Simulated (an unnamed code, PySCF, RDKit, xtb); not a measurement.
# CH3F3OSi: from the formula to a structure, part 2 of 2

Task: start from the formula CH3F3OSi, draw up candidate structures, narrow them down in stages, and characterise the one that lies lowest at 298.15 K.

xtb, the unnamed code and PySCF; isolated molecules.

**11. c903a at CCSD(T)/def2-SVP**

File input.yaml:

```yaml
basis:
  gaussian:
    orbitals: def2-SVP
crystal:
  periodic: [false, false, false]
  atoms:
    - {symbol: C, position_ang: [-0.686064, 2.299109, -1.658749]}
    - {symbol: F, position_ang: [-0.077141, -0.412017, -0.835443]}
    - {symbol: F, position_ang: [1.945856, 1.116091, -1.345261]}
    - {symbol: F, position_ang: [0.480799, 1.546883, 0.760637]}
    - {symbol: O, position_ang: [-1.856077, 2.494737, -0.875006]}
    - {symbol: Si, position_ang: [0.440046, 1.104514, -0.787903]}
    - {symbol: H, position_ang: [-1.580302, 2.857276, -0.021389]}
    - {symbol: H, position_ang: [-1.008461, 1.886754, -2.629346]}
    - {symbol: H, position_ang: [-0.154755, 3.245732, -1.893616]}
correlation:
  method: ccsd_t
  frozen_orbitals: {H: 0, F: 1, O: 1, Si: 5, C: 1}
```

On the command line:

```
$ dft run input.yaml --threads 2 --pin off --max-ram 4350MiB --events-out events.jsonl --progress --plain --runs-dir runs
```

The program printed, shortened:

```text
Warning: RAYON_NUM_THREADS=2 ignored (pool sized by the plan → 2); use --threads N
Functional definition: HF
  name "HF"
[...]
978 factors; integrals over basis functions are off by at most 1.0e-3 eV
[...]
mean field -19088.44108632 eV, -701.4872713121 hartree, gradient 1.9e-6 eV, S^2 0.000000; 0 other end points of the search recorded, 0 dependent functions left out
10 core orbitals not correlated: weight in the atoms' cores, before any rotation towards them, 1.000 or more for the frozen orbitals, at most 0.000 for the correlated occupied ones
reference -19088.44108632 eV, -701.4872713121 hartree; 19, 19 occupied and 74, 74 virtual orbitals, 978 factors
second order -26.39645420 eV of doubles, -0.00000000 eV of singles
cycle   1  -26.45547665 eV  change   -5.9e-2 eV  update   1.1e-1
[...]
cycle   9  -27.10755070 eV  change   -1.5e-5 eV  update   1.9e-5
perturbative correction -0.50194884 eV, -0.0184462796 hartree
Total energy: -19116.05058586 eV, -702.5019017059 hartree
```

It took 6.3 s on 2 threads of Intel Xeon 6975P-C (Granite Rapids), shared host; peak memory 0.5 GiB.

**12. Free energies and the winner**

Energies in kcal/mol from c067a; G adds the thermal terms to the CCSD(T)/def2-SVP + MP2/def2-TZVPP - MP2/def2-SVP energy. The columns left of the relaxed level are at the tight-binding geometries.

```csv
label,SMILES,spin,GFN2-xTB,HF/STO-3G,r2SCAN-D4/def2-SVP,"r2SCAN-D4/def2-SVP, relaxed",HF/def2-SVP,MP2/def2-SVP,CCSD(T)/def2-SVP + MP2/def2-TZVPP - MP2/def2-SVP,G,share at equilibrium,T1
c067a,CO[Si](F)(F)F,singlet,0.0,0.0,0.0,0.0,0.0,0.0,0.0,0.0,100.0 %,0.011
c903a,OC[Si](F)(F)F,singlet,40.6,18.9,27.9,27.6,32.8,30.4,30.8,30.8,< 0.1 %,0.011
c223c,FCO[SiH](F)F,singlet,28.8,18.9,42.0,41.1,41.5,44.0,47.8,47.0,< 0.1 %,0.012
```

Lowest found: c067a, `CO[Si](F)(F)F`, a singlet of point group Cs. Bond lengths: C1–O5 1.421 Å, F2–Si6 1.600 Å, F3–Si6 1.600 Å, F4–Si6 1.592 Å, O5–Si6 1.617 Å, C1–H7 1.103 Å, C1–H8 1.099 Å, C1–H9 1.103 Å. Some angles: C1–O5–Si6 125.9°, F2–Si6–F3 106.5°, F2–Si6–F4 108.8°, F2–Si6–O5 112.0°, F3–Si6–F4 108.8°, F3–Si6–O5 112.0°, F4–Si6–O5 108.6°, O5–C1–H7 111.1°, O5–C1–H8 108.0°, O5–C1–H9 111.1°.

```xyz
9

C    -1.2451    2.3620   -1.8672
F     0.5630   -0.1929   -0.7161
F     1.8652    2.0168   -0.7271
F     0.6620    1.2477    1.4408
O    -0.7942    2.0968   -0.5464
Si    0.5560    1.3027   -0.1469
H    -1.4301    1.4255   -2.4198
H    -2.1875    2.9223   -1.7972
H    -0.5120    2.9702   -2.4232
```

**13. Density, orbitals and dipole (PBE0/def2-SVPD)**

File input.yaml:

```yaml
basis:
  gaussian:
    orbitals: def2-SVPD
crystal:
  periodic: [false, false, false]
  atoms:
    - symbol: C
      position_ang: [-1.245099, 2.361987, -1.867195]
    - symbol: F
      position_ang: [0.563018, -0.192877, -0.716057]
    - symbol: F
      position_ang: [1.865158, 2.016829, -0.727095]
    - symbol: F
      position_ang: [0.661996, 1.247665, 1.440758]
    - symbol: O
      position_ang: [-0.794224, 2.096819, -0.546395]
    - symbol: Si
      position_ang: [0.555961, 1.302652, -0.146857]
    - symbol: H
      position_ang: [-1.430053, 1.425545, -2.419797]
    - symbol: H
      position_ang: [-2.187543, 2.922270, -1.797245]
    - symbol: H
      position_ang: [-0.512022, 2.970233, -2.423206]
hamiltonian:
  xc: {name: PBE0}
output: {forces: true, orbitals: {seedname: orbitals}}
```

On the command line:

```
$ dft run input.yaml --threads 2 --pin off --max-ram 4350MiB --events-out events.jsonl --progress --plain --runs-dir runs
```

The program printed, shortened:

```text
Warning: RAYON_NUM_THREADS=2 ignored (pool sized by the plan → 2); use --threads N
Functional definition: PBE0
  name "PBE0"
[...]
1346 factors; their error is unknown
[...]
mean field -19142.34828551 eV, -703.4683243428 hartree, gradient 5.4e-5 eV, S^2 0.000000; 0 other end points of the search recorded, 0 dependent functions left out
[...]
reference -19142.34832113 eV, -703.4683256520 hartree; 29, 29 occupied and 131, 131 virtual orbitals, 1346 factors
Total energy: -19142.34832113 eV, -703.4683256520 hartree
Atom 0 at    -1.245099     2.361987    -1.867195 Å, force    -0.007772     0.004485    -0.017097 eV/Å
Atom 1 at     0.563018    -0.192877    -0.716057 Å, force     0.034225    -0.148940    -0.036382 eV/Å
Atom 2 at     1.865158     2.016829    -0.727095 Å, force     0.147152     0.041832    -0.036990 eV/Å
Atom 3 at     0.661996     1.247665     1.440758 Å, force     0.017614    -0.009718     0.153640 eV/Å
Atom 4 at    -0.794224     2.096819    -0.546395 Å, force    -0.024792     0.014922    -0.163353 eV/Å
Atom 5 at     0.555961     1.302652    -0.146857 Å, force    -0.211308     0.123975    -0.081998 eV/Å
Atom 6 at    -1.430053     1.425545    -2.419797 Å, force     0.020481     0.061815     0.069312 eV/Å
Atom 7 at    -2.187543     2.922270    -1.797245 Å, force     0.069077    -0.041083     0.043710 eV/Å
Atom 8 at    -0.512022     2.970233    -2.423206 Å, force    -0.044678    -0.047288     0.069159 eV/Å
Dipole moment:    -0.307293     0.180761    -0.391638 e Å
```

Run time: 2.5 s. Hardware: 2 threads of Intel Xeon 6975P-C (Granite Rapids), shared host.

**14. Frequencies after a tight-binding relaxation (GFN2-xTB)**

File start.xyz:

```xyz
9
c067a
C     -1.245099     2.361987    -1.867195
F      0.563018    -0.192877    -0.716057
F      1.865158     2.016829    -0.727095
F      0.661996     1.247665     1.440758
O     -0.794224     2.096819    -0.546395
Si     0.555961     1.302652    -0.146857
H     -1.430053     1.425545    -2.419797
H     -2.187543     2.922270    -1.797245
H     -0.512022     2.970233    -2.423206
```

On the command line:

```
$ xtb start.xyz --gfn 2 --ohess tight
```

The program printed, shortened:

```text
* xtb version 6.7.1
[...]
          :  # basis functions                  33          :
[...]
          :  # electrons                        38          :
[...]
          :  Hamiltonian                  GFN2-xTB          :
[...]
          :  net charge                          0          :
          :  unpaired electrons                  0          :
[...]
   *** convergence criteria satisfied after 11 iterations ***
[...]
   *** GEOMETRY OPTIMIZATION CONVERGED AFTER 10 ITERATIONS ***
[...]
   *** convergence criteria satisfied after 3 iterations ***
[...]
         ::                     SUMMARY                     ::
         :::::::::::::::::::::::::::::::::::::::::::::::::::::
         :: total energy             -23.889019732764 Eh    ::
         :: gradient norm              0.000106457523 Eh/a0 ::
         :: HOMO-LUMO gap              9.124713314280 eV    ::
         ::.................................................::
         :: SCC energy               -24.011561148573 Eh    ::
         :: -> isotropic ES            0.065517726618 Eh    ::
         :: -> anisotropic ES         -0.000987117037 Eh    ::
         :: -> anisotropic XC         -0.003280007868 Eh    ::
         :: -> dispersion             -0.004683313179 Eh    ::
         :: repulsion energy           0.122541415809 Eh    ::
         :: add. restraining           0.000000000000 Eh    ::
         :: total charge              -0.000000000000 e     ::
         :::::::::::::::::::::::::::::::::::::::::::::::::::::
[...]
        19        2.0000           -0.4719556             -12.8426 (HOMO)
        20                         -0.1366282              -3.7178 (LUMO)
[...]
molecular dipole:
                 x           y           z       tot (Debye)
 q only:       -0.774       0.455      -0.834
   full:       -0.819       0.481      -0.962       3.435
molecular quadrupole (traceless):
[...]
          | TOTAL ENERGY              -23.889019732767 Eh   |
          | TOTAL ENTHALPY            -23.830319606372 Eh   |
          | TOTAL FREE ENERGY         -23.871977189849 Eh   |
          | GRADIENT NORM               0.000106437794 Eh/α |
[...]
```

**15. Electronic excitations (TD-CAM-B3LYP/def2-SVPD)**

An in-house driver calls PySCF's response routines at TD-CAM-B3LYP/def2-SVPD; it has no typed input.

The program printed:

```text
coarse grid: 8920 points
cycle   1  E = -703.6569009869  dE =  5.979e-01  |g| = 9.326e-01  |ddm| = 4.350e+00
cycle   2  E = -703.6025589737  dE =  5.434e-02  |g| = 1.136e+00  |ddm| = 2.861e+00
cycle   3  E = -703.8094201404  dE = -2.069e-01  |g| = 4.915e-02  |ddm| = 1.093e+00
cycle   4  E = -703.8097701141  dE = -3.500e-04  |g| = 2.449e-02  |ddm| = 1.125e-01
cycle   5  E = -703.8098620632  dE = -9.195e-05  |g| = 1.026e-02  |ddm| = 3.080e-02
cycle   6  E = -703.8098799102  dE = -1.785e-05  |g| = 7.656e-04  |ddm| = 1.377e-02
cycle   7  E = -703.8098800515  dE = -1.413e-07  |g| = 1.914e-04  |ddm| = 1.289e-03
final grid: 85272 points
cycle   8  E = -703.9040068897  dE = -1.511e-05  |g| = 2.958e-03  |ddm| = 2.776e-02
cycle   9  E = -703.9040066495  dE =  2.402e-07  |g| = 3.322e-03  |ddm| = 5.663e-03
cycle  10  E = -703.9040085265  dE = -1.877e-06  |g| = 2.425e-04  |ddm| = 2.531e-03
cycle  11  E = -703.9040085363  dE = -9.776e-09  |g| = 1.237e-04  |ddm| = 3.485e-04
cycle  12  E = -703.9040085393  dE = -3.024e-09  |g| = 3.009e-05  |ddm| = 1.360e-04
cycle  13  E = -703.9040085395  dE = -1.446e-10  |g| = 6.489e-06  |ddm| = 3.047e-05
converged SCF energy = -703.9040085395

Static polarisability (au): isotropic 38.534, principal 35.883 36.098 43.621

Singlet excitations
state   eV       nm        f      main configurations
  1   8.2300    150.6   0.00088   H->L 0.90
  2   8.8087    140.8   0.00205   H-1->L 0.89
  3   9.2185    134.5   0.03749   H->L+1 0.91
  4   9.7102    127.7   0.04649   H-1->L+1 0.92
  5  10.1541    122.1   0.05520   H->L+2 0.90
  6  10.1679    121.9   0.00126   H->L+3 0.84
  7  10.3913    119.3   0.00542   H->L+4 0.60, H->L+5 0.23
  8  10.5909    117.1   0.01115   H-1->L+2 0.92

Triplet excitations (Tamm-Dancoff, eV): 7.8924 8.4858 8.8628
```

The roots found:

```csv
excited state,energy (eV),strength
1,8.230,0.0009
2,8.809,0.0021
3,9.219,0.0375
4,9.710,0.0465
5,10.154,0.0552
6,10.168,0.0013
7,10.391,0.0054
8,10.591,0.0112
```

**16. NMR shieldings (GIAO PBE0/pcSseg-1)**

An in-house driver calls PySCF's response routines at GIAO PBE0/pcSseg-1; it has no typed input.

The program printed:

```text
coarse grid: 8920 points
cycle   1  E = -703.5942273874  dE =  6.277e-01  |g| = 9.804e-01  |ddm| = 2.768e+00
cycle   2  E = -703.4580587915  dE =  1.362e-01  |g| = 1.378e+00  |ddm| = 1.276e+00
cycle   3  E = -703.7460318611  dE = -2.880e-01  |g| = 5.424e-02  |ddm| = 7.530e-01
cycle   4  E = -703.7462429303  dE = -2.111e-04  |g| = 4.237e-02  |ddm| = 4.742e-02
cycle   5  E = -703.7465263108  dE = -2.834e-04  |g| = 5.440e-03  |ddm| = 2.274e-02
cycle   6  E = -703.7465305095  dE = -4.199e-06  |g| = 7.058e-04  |ddm| = 2.967e-03
final grid: 85272 points
cycle   7  E = -703.8076668353  dE = -2.158e-05  |g| = 8.690e-03  |ddm| = 1.149e-02
cycle   8  E = -703.8076519759  dE =  1.486e-05  |g| = 1.277e-02  |ddm| = 1.004e-02
cycle   9  E = -703.8076795911  dE = -2.762e-05  |g| = 8.930e-04  |ddm| = 6.301e-03
cycle  10  E = -703.8076797558  dE = -1.647e-07  |g| = 1.383e-04  |ddm| = 6.264e-04
cycle  11  E = -703.8076797592  dE = -3.431e-09  |g| = 4.134e-05  |ddm| = 9.360e-05
cycle  12  E = -703.8076797594  dE = -1.783e-10  |g| = 1.786e-05  |ddm| = 2.346e-05
converged SCF energy = -703.8076797594

GIAO shielding tensors (ppm)
atom      isotropic    diamagn.    paramagn.     s11        s22        s33       span
  0 C      130.063     240.593    -110.531    102.398    103.681    184.109     81.712
  1 F      338.673     472.543    -133.869    284.374    313.334    418.313    133.939
  2 F      338.792     468.743    -129.951    284.359    313.678    418.340    133.981
  3 F      340.811     470.008    -129.197    298.208    298.862    425.361    127.153
  4 O      313.694     397.354     -83.660    253.400    321.249    366.432    113.032
  5 Si     447.636     880.074    -432.438    430.026    436.554    476.328     46.302
  6 H       27.391      28.531      -1.139     22.964     25.438     33.772     10.808
  7 H       27.426      25.817       1.608     23.309     24.994     33.973     10.664
  8 H       27.392      25.708       1.683     22.959     25.450     33.766     10.807
```

Isotropic shieldings, averaged over atoms that the bond graph makes equivalent (absolute, not shifts):

```csv
atoms,shielding (ppm)
C1,130.1
"F2, F3, F4",339.4
O5,313.7
Si6,447.6
"H7, H8, H9",27.40
```

**17. The cation at the same geometry (PBE0/def2-SVPD)**

File input.yaml:

```yaml
crystal:
  periodic: [false, false, false]
  atoms:
    - {symbol: C, position_ang: [-1.245099, 2.361987, -1.867195]}
    - {symbol: F, position_ang: [0.563018, -0.192877, -0.716057]}
    - {symbol: F, position_ang: [1.865158, 2.016829, -0.727095]}
    - {symbol: F, position_ang: [0.661996, 1.247665, 1.440758]}
    - {symbol: O, position_ang: [-0.794224, 2.096819, -0.546395]}
    - {symbol: Si, position_ang: [0.555961, 1.302652, -0.146857]}
    - {symbol: H, position_ang: [-1.430053, 1.425545, -2.419797]}
    - {symbol: H, position_ang: [-2.187543, 2.922270, -1.797245]}
    - {symbol: H, position_ang: [-0.512022, 2.970233, -2.423206]}
basis:
  gaussian:
    orbitals: def2-SVPD
magnetization:
  spin_polarized: true
  initial_magnetization: 1
total_charge: 1
hamiltonian:
  xc: {name: PBE0}
```

On the command line:

```
$ dft run input.yaml --threads 2 --pin off --max-ram 4350MiB --events-out events.jsonl --progress --plain --runs-dir runs
```

The program printed:

```text
Warning: RAYON_NUM_THREADS=2 ignored (pool sized by the plan → 2); use --threads N
Functional definition: PBE0
  name "PBE0"
  parameter a = 0.25
  parameter kappa = 0.804
  parameter beta = 0.06672455060314922
  exchange = (1 - a)*pbe_x(kappa = kappa, mu = beta*pi^2/3) + a*exact_x
  correlation = pbe_c(beta = beta)
1346 factors; their error is unknown
mean field evaluation 1: about -19118.2873 eV, gradient 6.1e1 eV
mean field evaluation 2: about -19095.9579 eV, gradient 1.0e2 eV
mean field evaluation 4: about -19129.9192 eV, gradient 5.6e0 eV
mean field evaluation 8: about -19130.1813 eV, gradient 3.7e-1 eV
mean field evaluation 16: about -19130.3028 eV, gradient 1.2e-3 eV
mean field evaluation 32: about -19130.2938 eV, gradient 1.3e0 eV
mean field -19130.30275705 eV, -703.0256593368 hartree, gradient 9.7e-6 eV, S^2 0.754685; 2 other end points of the search recorded, 0 dependent functions left out
reference -19130.30279690 eV, -703.0256608013 hartree; 29, 28 occupied and 131, 132 virtual orbitals, 1346 factors
Total energy: -19130.30279690 eV, -703.0256608013 hartree
```

Run time: 5.7 s. Hardware: 2 threads of Intel Xeon 6975P-C (Granite Rapids), shared host; peak memory 0.56 GiB.

Difference from the parent: 12.05 eV.

**18. The anion at the same geometry (PBE0/def2-SVPD)**

Changes to input.yaml since step 17:

```diff
@@ -15,2 +15,3 @@
     orbitals: def2-SVPD
+total_charge: -1
 magnetization:
@@ -18,4 +19,5 @@
   initial_magnetization: 1
-total_charge: 1
 hamiltonian:
-  xc: {name: PBE0}
+  xc: pbe0
+scf:
+  lower_state_search: "off"
```

On the command line:

```
$ dft run input.yaml --threads 2 --pin off --max-ram 4350MiB --events-out events.jsonl --progress --plain --runs-dir runs
```

The program printed, shortened:

```text
Warning: RAYON_NUM_THREADS=2 ignored (pool sized by the plan → 2); use --threads N
Functional definition: PBE0
  name "PBE0"
[...]
1346 factors; their error is unknown
[...]
mean field -19141.12673411 eV, -703.4234331567 hartree, gradient 9.3e-6 eV, S^2 0.750344; 0 other end points of the search recorded, 0 dependent functions left out
reference -19141.12676956 eV, -703.4234344594 hartree; 30, 29 occupied and 130, 131 virtual orbitals, 1346 factors
Total energy: -19141.12676956 eV, -703.4234344594 hartree
Checks for a lower state left out: stability, starts, cluster_reference, orbital_swaps, neighbouring_geometries, increment
```

Run time: 3 s. Hardware: 2 threads of Intel Xeon 6975P-C (Granite Rapids), shared host; peak memory 0.49 GiB.

Parent less the species with the added electron: -1.22 eV. The extra electron isn't bound at this geometry, so the number measures the basis, not the molecule.

**19. The triplet at the same geometry (PBE0/def2-SVPD)**

Changes to input.yaml since step 18:

```diff
@@ -15,9 +15,6 @@
     orbitals: def2-SVPD
-total_charge: -1
 magnetization:
   spin_polarized: true
-  initial_magnetization: 1
+  initial_magnetization: 2
 hamiltonian:
-  xc: pbe0
-scf:
-  lower_state_search: "off"
+  xc: {name: PBE0}
```

On the command line:

```
$ dft run input.yaml --threads 2 --pin off --max-ram 4350MiB --events-out events.jsonl --progress --plain --runs-dir runs
```

The program printed:

```text
Warning: RAYON_NUM_THREADS=2 ignored (pool sized by the plan → 2); use --threads N
Functional definition: PBE0
  name "PBE0"
  parameter a = 0.25
  parameter kappa = 0.804
  parameter beta = 0.06672455060314922
  exchange = (1 - a)*pbe_x(kappa = kappa, mu = beta*pi^2/3) + a*exact_x
  correlation = pbe_c(beta = beta)
1346 factors; their error is unknown
mean field evaluation 1: about -19128.6124 eV, gradient 4.1e1 eV
mean field evaluation 2: about -19123.6734 eV, gradient 5.9e1 eV
mean field evaluation 4: about -19134.2489 eV, gradient 2.2e0 eV
mean field evaluation 8: about -19134.2869 eV, gradient 1.8e-1 eV
mean field evaluation 16: about -19134.4071 eV, gradient 1.4e-3 eV
mean field evaluation 32: about -19133.9929 eV, gradient 4.4e0 eV
mean field -19134.40711904 eV, -703.1764918578 hartree, gradient 1.8e-5 eV, S^2 2.004155; 4 other end points of the search recorded, 0 dependent functions left out
reference -19134.40716009 eV, -703.1764933664 hartree; 30, 28 occupied and 130, 132 virtual orbitals, 1346 factors
Total energy: -19134.40716009 eV, -703.1764933664 hartree
```

Run time: 7.5 s. Hardware: 2 threads of Intel Xeon 6975P-C (Granite Rapids), shared host; peak memory 0.58 GiB.

It lies 7.94 eV above the singlet.

**20. Results**

The summary covers parts 1 to 2.

| quantity | value |
| --- | --- |
| lowest structure found | CO[Si](F)(F)F, singlet, Cs |
| next finalist | OC[Si](F)(F)F, singlet, 30.8 kcal/mol higher in G |
| share at equilibrium, among the finalists | 100.0 % |
| funnel | 50 starts, 38 minima at GFN2-xTB, 8 screening runs, 3 relaxed, 3 ranked |
| harmonic wavenumbers, lowest and highest (r2SCAN-D4/def2-SVP) | 32 and 3153 cm⁻¹ |
| rotational constants, same geometry | 0.1287, 0.07369, 0.07283 cm⁻¹ |
| dipole moment (PBE0/def2-SVPD) | 2.54 D |
| HOMO energy (PBE0/def2-SVPD) | -9.56 eV |
| LUMO energy (PBE0/def2-SVPD) | -0.10 eV |
| HOMO–LUMO gap (PBE0/def2-SVPD) | 9.46 eV |
| lowest excitation (TD-CAM-B3LYP/def2-SVPD) | 8.23 eV (f = 0.001) |
| strongest of the states computed, same level | 10.15 eV (f = 0.055) |
| lowest triplet excitation, same level, Tamm-Dancoff | 7.89 eV |
| vertical ionisation energy | 12.05 eV |
| vertical electron affinity | -1.22 eV (unbound: the value depends on the basis) |
| vertical triplet less singlet | +7.94 eV |

The lowest structure found is `CO[Si](F)(F)F`. The margin of 30.8 kcal/mol over the next finalist is beyond the usual error of the last level; it says nothing of structures that weren't ranked. GFN2-xTB, HF/STO-3G, r2SCAN-D4/def2-SVP, r2SCAN-D4/def2-SVP, relaxed, HF/def2-SVP and MP2/def2-SVP already put its bonding pattern lowest among the structures in one piece. One minimum inside the window was never screened. Lowest found is not proven lowest: the search is finite, and each finalist counts with one conformer. Patterns outside the rules of the enumeration were met only by chance. The lowest isomer need not be the one that is made and kept in a bottle, which depends on barriers.
